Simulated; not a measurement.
# GaAs: relaxing the atoms and phonons, part 2 of 3

Aim: for GaAs, 13 runs in a chain (relaxing the atoms and phonons).

DFT r2SCAN, scalar-relativistic, plane waves, PAW.

**6. Relaxing the atoms**

Against the reference cell of the series, the cell is strained.

File input.yaml:

```yaml
crystal:
  lattice:
    - [0.0125622221, 2.8516244445, 2.8516244445]
    - [2.8516244445, 0.0125622221, 2.8516244445]
    - [2.8516244445, 2.8516244445, 0.0125622221]
  atoms:
    - { symbol: Ga, position: [0.0, 0.0, 0.0] }
    - { symbol: As, position: [0.25, 0.25, 0.25] }
scf:
  occupations: { method: gaussian, width: 0.01 }
output:
  forces: true
  stress: true
hamiltonian:
  xc: r2scan
kpoints:
  mp_grid: { grid: [8, 8, 8] }
relax:
  f_tol: 0.001
```

On the command line:

```
dft run input.yaml --threads 4 --pin off --max-ram 8192MiB --backend cpu --events-out ev --progress --plain --runs-dir out
```

What it wrote, cut to the lines that bear on the results:

```text
Warning: output.stress: scf.convergence.dr2_threshold = 1e-9 eV (the default of a walk held to its f_tol) is looser than the 2e-10 eV advised for a printed stress (1e-10 eV for each atom of the cell: 2). What an SCF threshold leaves in a stress goes as its square root, and in the free [...]
Warning: RAYON_NUM_THREADS=4 ignored (pool sized by the plan → 4); use --threads N
[...]
Pseudopotentials: kind: paw
Pseudopotential: Ga, paw, valence charge 13, recommended cutoff 500 eV (meta_gga), Ga.paw
Pseudopotential: As, paw, valence charge 15, recommended cutoff 500 eV (meta_gga), As.paw
[...]
  atom   1  Ga     0.00002854     0.00002854     0.00002854
  atom   2  As    -0.00003044    -0.00003044    -0.00003044
[...]
--- Stress (GPa, compression-positive) ---
       -0.898411      -0.261769      -0.261769
       -0.261769      -0.898411      -0.261769
       -0.261769      -0.261769      -0.898411
  P = ⅓ Tr σ = -0.8984 GPa (-8.984 kbar)
--- Relaxed structure (3 steps of the walk, 3 accepted, 0 SCFs on fresh bases) ---
  F+E_penalty+E_count = -8655.75226459 eV   max|allowed force component| = 2.507e-5 eV/Å
  atoms:
    - { symbol: Ga, position: [0.0002700767963749368, 0.0002700767963749368, 0.0002700767963749368] }
    - { symbol: As, position: [0.24972992320362497, 0.24972992320362497, 0.24972992320362508] }
```

Run time: 15 s. Hardware: 4 threads of Arm Neoverse N1, shared host; peak memory 0.54 GiB.

Step by step:

| step | E - E(step 1) (eV/cell) | largest force component (eV/Å) |
| --- | --- | --- |
| 1 | 0.0000 | 0.0275 |
| 2 | -0.0001 | 0.0049 |
| 3 | -0.0001 | 0.0000 |

Step 1 is the start.

**7. Phonons**

It takes the final geometry of step 6.

File input.yaml:

```yaml
crystal:
  lattice:
    - [0.0125622221, 2.8516244445, 2.8516244445]
    - [2.8516244445, 0.0125622221, 2.8516244445]
    - [2.8516244445, 2.8516244445, 0.0125622221]
  atoms:
    - { symbol: Ga, position: [0.0002700768, 0.0002700768, 0.0002700768] }
    - { symbol: As, position: [0.2497299232, 0.2497299232, 0.2497299232] }
scf:
  occupations: { method: gaussian, width: 0.01 }
output: {}
hamiltonian:
  xc: r2scan
kpoints:
  mp_grid: { grid: [8, 8, 8] }
phonons:
  method: dfpt
  dielectric: false
  eigenvectors: true
```

On the command line:

```
dft run input.yaml --threads 4 --pin off --max-ram 8192MiB --backend cpu --events-out ev --progress --plain --runs-dir out
```

What it wrote, cut to the lines that bear on the results:

```text
Warning: RAYON_NUM_THREADS=4 ignored (pool sized by the plan → 4); use --threads N
[...]
[... 4 set-up lines as earlier in the session ...]
[...]
Crystal: 2 atoms, lattice volume = 46.071 Å³
[...]
  k mesh reduced under 2 symmetry operations, with k and −k counted as one. Each operation leaves every solved perturbation unchanged. A smaller set is not considered because the functional reads the kinetic-energy density
  ASR residual: 4.645e-5 → 0.000e0 eV/Å²; symmetrization residual: 7.053e-6 eV/Å²
  ASR residual per site (eV/Å²): 4.64e-5 9.07e-6
  Γ frequencies (cm⁻¹): 0.00 0.00 0.00 259.70 261.94 261.94
  non-analytic LO–TO correction: not included (Born effective charges unavailable; polar crystals: no LO–TO splitting at Γ)
```

Wall time 60 s (4 threads of Arm Neoverse N1, shared host); peak memory 1.4 GiB.

The optical modes at Γ, the three translations left out (i: imaginary):

```csv
cm⁻¹,modes
260,1
262,2
```

Displacements in the lowest optical mode (260 cm⁻¹), eigenvector over the root of the mass, scaled so that the longest move is 1.

```csv
atom,x,y,z
Ga1,-0.58,-0.58,-0.58
As2,0.54,0.54,0.54
```

Displacements in the highest mode (262 cm⁻¹), eigenvector over the root of the mass, scaled so that the longest move is 1. It is one member of a degenerate level, so its direction within the level is arbitrary.

```csv
atom,x,y,z
Ga1,0.00,-0.71,0.71
As2,0.00,0.66,-0.66
```

**8. Relaxing the atoms**

Against the reference cell of the series, the cell is strained.

File input.yaml:

```yaml
crystal:
  lattice:
    - [0.0, 2.8641866666, 2.8641866666]
    - [2.8641866666, 0.0, 2.8641866666]
    - [2.8641866666, 2.8641866666, 0.0]
  atoms:
    - { symbol: Ga, position: [0.0, 0.0, 0.0] }
    - { symbol: As, position: [0.25, 0.25, 0.25] }
scf:
  occupations: { method: gaussian, width: 0.01 }
output:
  forces: true
  stress: true
hamiltonian:
  xc: r2scan
kpoints:
  mp_grid: { grid: [8, 8, 8] }
relax:
  f_tol: 0.001
```

On the command line:

```
dft run input.yaml --threads 4 --pin off --max-ram 8192MiB --backend cpu --events-out ev --progress --plain --runs-dir out
```

What it wrote, cut to the lines that bear on the results:

```text
Warning: output.stress: scf.convergence.dr2_threshold = 1e-7 eV (the SCF's general default) is looser than the 2e-10 eV advised for a printed stress (1e-10 eV for each atom of the cell: 2). What an SCF threshold leaves in a stress goes as its square root, and in the free energy as the [...]
Warning: RAYON_NUM_THREADS=4 ignored (pool sized by the plan → 4); use --threads N
[...]
[... 3 set-up lines as earlier in the session ...]
[...]
E sigma→0 (E₀):  -8655.743793 eV
Fermi energy:    7.762872 eV
[...]
--- Forces (eV/Å), atoms counted from 1 ---
  atom   1  Ga     0.00000000    -0.00000000     0.00000000
  atom   2  As    -0.00000000    -0.00000000    -0.00000000
[...]
--- Stress (GPa, compression-positive) ---
       -2.192150       0.000000      -0.000000
        0.000000      -2.192150       0.000000
        0.000000       0.000000      -2.192150
  P = ⅓ Tr σ = -2.1921 GPa (-21.921 kbar)
--- Relaxed structure (1 steps of the walk, 1 accepted, 0 SCFs on fresh bases) ---
  F+E_penalty+E_count = -8655.74379273 eV   max|allowed force component| = 9.888e-17 eV/Å
  atoms:
    - { symbol: Ga, position: [0.0, 0.0, 0.0] }
    - { symbol: As, position: [0.25, 0.25, 0.25] }
```

It took 4.7 s on 4 threads of Arm Neoverse N1, shared host; peak memory 0.48 GiB.

**9. Phonons**

It takes the final geometry of step 8.

Changes to input.yaml since step 8:

```diff
@@ -10,5 +10,3 @@
   occupations: { method: gaussian, width: 0.01 }
-output:
-  forces: true
-  stress: true
+output: {}
 hamiltonian:
@@ -17,3 +15,5 @@
   mp_grid: { grid: [8, 8, 8] }
-relax:
-  f_tol: 0.001
+phonons:
+  method: dfpt
+  dielectric: false
+  eigenvectors: true
```

On the command line:

```
dft run input.yaml --threads 4 --pin off --max-ram 8192MiB --backend cpu --events-out ev --progress --plain --runs-dir out
```

What it wrote:

```text
Warning: RAYON_NUM_THREADS=4 ignored (pool sized by the plan → 4); use --threads N
[... 10 set-up lines as earlier in the session ...]
Crystal: 2 atoms, lattice volume = 46.993 Å³
Basis set: ecut = 500 eV, 1243 PW (Γ), exchange–correlation on 150×150×150 points (125 copies of the dense FFT grid, shifted against one another)
Bands: 18, of which v1, the nominal top of the filled ones, is band 14 counted from 1 (13 counted from 0)
[... 1 set-up line as earlier in the session ...]
k-points: 95 of 512 (irreducible under 4 space group operations, time reversal used)
[... 10 set-up lines as earlier in the session ...]
SCF iter   1: F=—  HF=-8655.736080 eV  |F-HF|=—  |Δ(HF+E_count)|=         —  Δρ=7.86e-3  dr2=1.08e-2  dr2_τ=3.81e-3  ethr=1.77e-3  ⟨swp⟩=6.0  Hψ=8022  notcnv=0
preconditioner: auto → none  [insulator: Δε(μ)=0.640 eV  Ē_g=16.145 eV  σ=0.010 eV  W_gap=1.00  n_scr=14 (ndim 8)  ℏωp=23.0 eV  f_vac=0.103  D(μ)=0.00/eV (n_scr^D=0)  ε∞_Penn≈3.0]
SCF iter   2: F=—  HF=-8655.743924 eV  |F-HF|=—  |Δ(HF+E_count)|=   7.84e-3  Δρ=1.66e-3  dr2=1.41e-3  dr2_τ=3.54e-5  ethr=3.86e-5  ⟨swp⟩=3.0  Hψ=4406  notcnv=0
SCF iter   3: F=—  HF=-8655.743613 eV  |F-HF|=—  |Δ(HF+E_count)|=   3.11e-4  Δρ=1.52e-3  dr2=4.07e-4  dr2_τ=3.60e-6  ethr=5.02e-6  ⟨swp⟩=2.0  Hψ=2945  notcnv=0
SCF iter   4: F=—  HF=-8655.743804 eV  |F-HF|=—  |Δ(HF+E_count)|=   1.91e-4  Δρ=3.13e-4  dr2=3.22e-5  dr2_τ=5.34e-7  ethr=1.45e-6  ⟨swp⟩=3.0  Hψ=3420  notcnv=0
SCF iter   5: F=—  HF=-8655.743793 eV  |F-HF|=—  |Δ(HF+E_count)|=   1.15e-5  Δρ=4.39e-5  dr2=9.67e-7  dr2_τ=1.24e-8  ethr=1.15e-7  ⟨swp⟩=2.0  Hψ=3040  notcnv=0
SCF iter   6: F=—  HF=-8655.743793 eV  |F-HF|=—  |Δ(HF+E_count)|=   2.42e-7  Δρ=1.00e-5  dr2=3.18e-8  dr2_τ=1.29e-9  ethr=3.45e-9  ⟨swp⟩=2.0  Hψ=3040  notcnv=0
SCF iter   7: F=—  HF=-8655.743793 eV  |F-HF|=—  |Δ(HF+E_count)|=   1.70e-8  Δρ=2.48e-6  dr2=1.63e-9  dr2_τ=6.18e-11  ethr=1.13e-10  ⟨swp⟩=2.0  Hψ=2090  notcnv=0
SCF iter   8: F=—  HF=-8655.743793 eV  |F-HF|=—  |Δ(HF+E_count)|=   2.33e-9  Δρ=3.33e-7  dr2=3.12e-11  dr2_τ=8.65e-13  ethr=5.81e-12  ⟨swp⟩=2.0  Hψ=3040  notcnv=0
SCF iter   9: F=-8655.743793 eV  HF=-8655.743793 eV  |F-HF|=3.64e-12  |Δ(HF+E_count)|=  2.73e-11  Δρ=7.55e-8  dr2=3.22e-12  dr2_τ=2.08e-14  ethr=1.00e-12  ⟨swp⟩=5.0  Hψ=6884  notcnv=0
SCF 1 converged in 9 iterations: F = -8655.743793 eV  dr2 = 3.22e-12
DFPT response loops at Γ: preconditioner auto → none (the input reference at scf.mixing.eps_inf says where Resta's filter doesn't serve); β = 0.50; Broyden in place of MSR1
SCF converged after 9 iterations
Free energy (F): -8655.743793 eV
Harris-Foulkes:  -8655.743793 eV  (|F-HF|=3.64e-12)
Internal energy: -8655.743793 eV  (E = F + TS)
E sigma→0 (E₀):  -8655.743793 eV
Fermi energy:    7.762891 eV
--- Per-component energies (eV) ---
  E_band       = -343.795270
  E_kinetic    = 217.516156
  E_local      = -3976.226474  (includes V_loc(G=0)·N_el)
  E_nonlocal   = -242.834052
  E_hartree    = 1999.696690
  E_xc         = -136.035435
  E_vxc        = -143.122439  (∫ρ·V_xc dr)
  E_paw        = -3852.202166  (= ΣΔE_a)
  E_vpaw       = -206.017669  (= ΣTr[D̂ρ^β])
  E_aug_tail   = -0.000043  (compensation charges beyond the density's cutoff)
  E_vtau       = 7.495864  (kinetic-family band-sum trace: ∫τ·v_τ [+ j·A + Jᵃ·Aᵃ] dr)
  E_ewald      = -2663.547992
  E_core_change = -2.110478  (= ΣΔE_core)
  E_smearing   = -0.000000  (= −TS)
  E_closure    = 0.000000  (closes the sum)
  Σ components = -8655.743793   (vs F -8655.743793, Δ=0.00e0)
--- Band table (eV; the first three rows and the last of 95) ---
  k-point 0: bands = ["-28.3351", "-28.3351", "-28.3351", "-28.3240", "-28.3240", "-7.7597", "-7.7597", "-7.7597", "-7.6805", "-7.6805", "-5.5120", "7.4119", "7.4119", "7.4119", "8.1137", "11.4484", "11.4484", "11.4484"]
  k-point 1: bands = ["-28.3351", "-28.3350", "-28.3350", "-28.3240", "-28.3240", "-7.7723", "-7.7563", "-7.7563", "-7.6806", "-7.6806", "-5.3305", "5.4905", "7.1840", "7.1840", "9.1888", "11.7922", "11.7922", "11.9041"]
  k-point 2: bands = ["-28.3350", "-28.3347", "-28.3347", "-28.3239", "-28.3239", "-7.8003", "-7.7489", "-7.7489", "-7.6802", "-7.6802", "-4.8255", "3.3024", "6.7495", "6.7495", "9.1041", "12.3205", "12.3205", "13.6719"]
  k-point 94: bands = ["-28.3348", "-28.3344", "-28.3333", "-28.3241", "-28.3234", "-7.8547", "-7.7292", "-7.7171", "-7.6904", "-7.6767", "-3.0082", "0.7922", "3.9551", "4.1611", "12.2512", "12.4554", "13.1949", "13.8793"]
--- Phonons (Γ-DFPT): 2 representative perturbations + reference, on 95 of 512 k-points (Σ response iterations 11) ---
  k mesh reduced under 4 symmetry operations, with k and −k counted as one. Each operation leaves every solved perturbation unchanged. A smaller set is not considered because the functional reads the kinetic-energy density
  ASR residual: 6.157e-5 → 0.000e0 eV/Å²; symmetrization residual: 2.265e-5 eV/Å²
  ASR residual per site (eV/Å²): 4.56e-5 6.16e-5
  Γ frequencies (cm⁻¹): 0.00 0.00 0.00 254.97 254.97 254.97
  non-analytic LO–TO correction: not included (Born effective charges unavailable; polar crystals: no LO–TO splitting at Γ)
```

Wall time 40 s (4 threads of Arm Neoverse N1, shared host); peak memory 1.3 GiB.

The optical modes at Γ, the three translations left out (i: imaginary):

```csv
cm⁻¹,meV,modes
255,31.6,3
```

Displacements in the lowest optical mode (255 cm⁻¹), eigenvector over the root of the mass, scaled so that the longest move is 1. It is one member of a degenerate level, so its direction within the level is arbitrary.

```csv
atom,x,y,z
Ga1,1.00,0.00,0.00
As2,-0.93,0.00,0.00
```

**10. Relaxing the atoms**

Against the reference cell of the series, the cell is strained.

File input.yaml:

```yaml
crystal:
  lattice:
    - [0.0251244442, 2.8767488887, 2.8767488887]
    - [2.8767488887, 0.0251244442, 2.8767488887]
    - [2.8767488887, 2.8767488887, 0.0251244442]
  atoms:
    - { symbol: Ga, position: [0.0, 0.0, 0.0] }
    - { symbol: As, position: [0.25, 0.25, 0.25] }
scf:
  occupations: { method: gaussian, width: 0.01 }
output:
  forces: true
  stress: true
hamiltonian:
  xc: r2scan
kpoints:
  mp_grid: { grid: [8, 8, 8] }
relax:
  f_tol: 0.001
```

On the command line:

```
dft run input.yaml --threads 4 --pin off --max-ram 8192MiB --backend cpu --events-out ev --progress --plain --runs-dir out
```

What it wrote, cut to the lines that bear on the results:

```text
Warning: output.stress: scf.convergence.dr2_threshold = 1e-9 eV (the default of a walk held to its f_tol) is looser than the 2e-10 eV advised for a printed stress (1e-10 eV for each atom of the cell: 2). What an SCF threshold leaves in a stress goes as its square root, and in the free [...]
Warning: RAYON_NUM_THREADS=4 ignored (pool sized by the plan → 4); use --threads N
[...]
[... 3 set-up lines as earlier in the session ...]
[...]
  atom   1  Ga     0.00004670     0.00004670     0.00004670
  atom   2  As    -0.00004857    -0.00004857    -0.00004857
[...]
--- Stress (GPa, compression-positive) ---
       -2.182473      -0.502572      -0.502572
       -0.502572      -2.182473      -0.502572
       -0.502572      -0.502572      -2.182473
  P = ⅓ Tr σ = -2.1825 GPa (-21.825 kbar)
--- Relaxed structure (4 steps of the walk, 4 accepted, 0 SCFs on fresh bases) ---
  F+E_penalty+E_count = -8655.74190357 eV   max|allowed force component| = 4.454e-5 eV/Å
  atoms:
    - { symbol: Ga, position: [0.00048812976039846524, 0.00048812976039846524, 0.00048812976039846524] }
    - { symbol: As, position: [0.24951187023960164, 0.24951187023960164, 0.24951187023960153] }
```

It took 19 s on 4 threads of Arm Neoverse N1, shared host; peak memory 0.54 GiB.

Step by step:

| step | energy from step 1 (eV/cell) | largest force component (eV/Å) |
| --- | --- | --- |
| 1 | 0.0000 | 0.0468 |
| 2 | -0.0004 | 0.0075 |
| 3 | -0.0004 | 0.0000 |
| 4 | -0.0004 | 0.0000 |

Step 1 is the start.

**11. Phonons**

It takes the final geometry of step 10.

File input.yaml:

```yaml
crystal:
  lattice:
    - [0.0251244442, 2.8767488887, 2.8767488887]
    - [2.8767488887, 0.0251244442, 2.8767488887]
    - [2.8767488887, 2.8767488887, 0.0251244442]
  atoms:
    - { symbol: Ga, position: [0.0004881298, 0.0004881298, 0.0004881298] }
    - { symbol: As, position: [0.2495118702, 0.2495118702, 0.2495118702] }
scf:
  occupations: { method: gaussian, width: 0.01 }
output: {}
hamiltonian:
  xc: r2scan
kpoints:
  mp_grid: { grid: [8, 8, 8] }
phonons:
  method: dfpt
  dielectric: false
  eigenvectors: true
```

On the command line:

```
dft run input.yaml --threads 4 --pin off --max-ram 8192MiB --backend cpu --events-out ev --progress --plain --runs-dir out
```

What it wrote, cut to the lines that bear on the results:

```text
Warning: RAYON_NUM_THREADS=4 ignored (pool sized by the plan → 4); use --threads N
[...]
[... 4 set-up lines as earlier in the session ...]
[...]
Crystal: 2 atoms, lattice volume = 46.990 Å³
[...]
  k mesh reduced under 2 symmetry operations, with k and −k counted as one. Each operation leaves every solved perturbation unchanged. A smaller set is not considered because the functional reads the kinetic-energy density
  ASR residual: 7.479e-5 → 0.000e0 eV/Å²; symmetrization residual: 6.546e-7 eV/Å²
  ASR residual per site (eV/Å²): 3.09e-5 7.48e-5
  Γ frequencies (cm⁻¹): 0.00 0.00 0.00 251.67 256.56 256.56
  non-analytic LO–TO correction: not included (Born effective charges unavailable; polar crystals: no LO–TO splitting at Γ)
```

It took 66 s on 4 threads of Arm Neoverse N1, shared host; peak memory 1.4 GiB.

The optical modes at Γ, the three translations left out (i: imaginary):

```csv
cm⁻¹,THz,modes
252,7.54,1
257,7.69,2
```

Displacements in the lowest optical mode (252 cm⁻¹), eigenvector over the root of the mass, scaled so that the longest move is 1.

```csv
atom,x,y,z
Ga1,-0.58,-0.58,-0.58
As2,0.54,0.54,0.54
```

Displacements in the highest mode (257 cm⁻¹), eigenvector over the root of the mass, scaled so that the longest move is 1. It is one member of a degenerate level, so its direction within the level is arbitrary.

```csv
atom,x,y,z
Ga1,0.00,0.71,-0.71
As2,0.00,-0.66,0.66
```

**12. Relaxing the atoms**

Against the reference cell of the series, the cell is strained.

File input.yaml:

```yaml
crystal:
  lattice:
    - [0.0, 2.8924516666, 2.8924516666]
    - [2.8924516666, 0.0, 2.8924516666]
    - [2.8924516666, 2.8924516666, 0.0]
  atoms:
    - { symbol: Ga, position: [0.0, 0.0, 0.0] }
    - { symbol: As, position: [0.25, 0.25, 0.25] }
scf:
  occupations: { method: gaussian, width: 0.01 }
output:
  forces: true
  stress: true
hamiltonian:
  xc: r2scan
kpoints:
  mp_grid: { grid: [8, 8, 8] }
relax:
  f_tol: 0.001
```

On the command line:

```
dft run input.yaml --threads 4 --pin off --max-ram 8192MiB --backend cpu --events-out ev --progress --plain --runs-dir out
```

What it wrote, cut to the lines that bear on the results:

```text
Warning: output.stress: scf.convergence.dr2_threshold = 1e-7 eV (the SCF's general default) is looser than the 2e-10 eV advised for a printed stress (1e-10 eV for each atom of the cell: 2). What an SCF threshold leaves in a stress goes as its square root, and in the free energy as the [...]
Warning: RAYON_NUM_THREADS=4 ignored (pool sized by the plan → 4); use --threads N
[...]
[... 3 set-up lines as earlier in the session ...]
[...]
E sigma→0 (E₀):  -8655.716870 eV
Fermi energy:    7.269022 eV
[...]
--- Forces (eV/Å), atoms counted from 1 ---
  atom   1  Ga     0.00000000    -0.00000000     0.00000000
  atom   2  As    -0.00000000     0.00000000     0.00000000
[...]
--- Stress (GPa, compression-positive) ---
       -3.898197      -0.000000       0.000000
       -0.000000      -3.898197       0.000000
       -0.000000       0.000000      -3.898197
  P = ⅓ Tr σ = -3.8982 GPa (-38.982 kbar)
--- Relaxed structure (1 steps of the walk, 1 accepted, 0 SCFs on fresh bases) ---
  F+E_penalty+E_count = -8655.71686955 eV   max|allowed force component| = 9.021e-17 eV/Å
  atoms:
    - { symbol: Ga, position: [0.0, 0.0, 0.0] }
    - { symbol: As, position: [0.25, 0.25, 0.25] }
```

Wall time 4.7 s (4 threads of Arm Neoverse N1, shared host); peak memory 0.48 GiB.

[end of part 2 of 3]
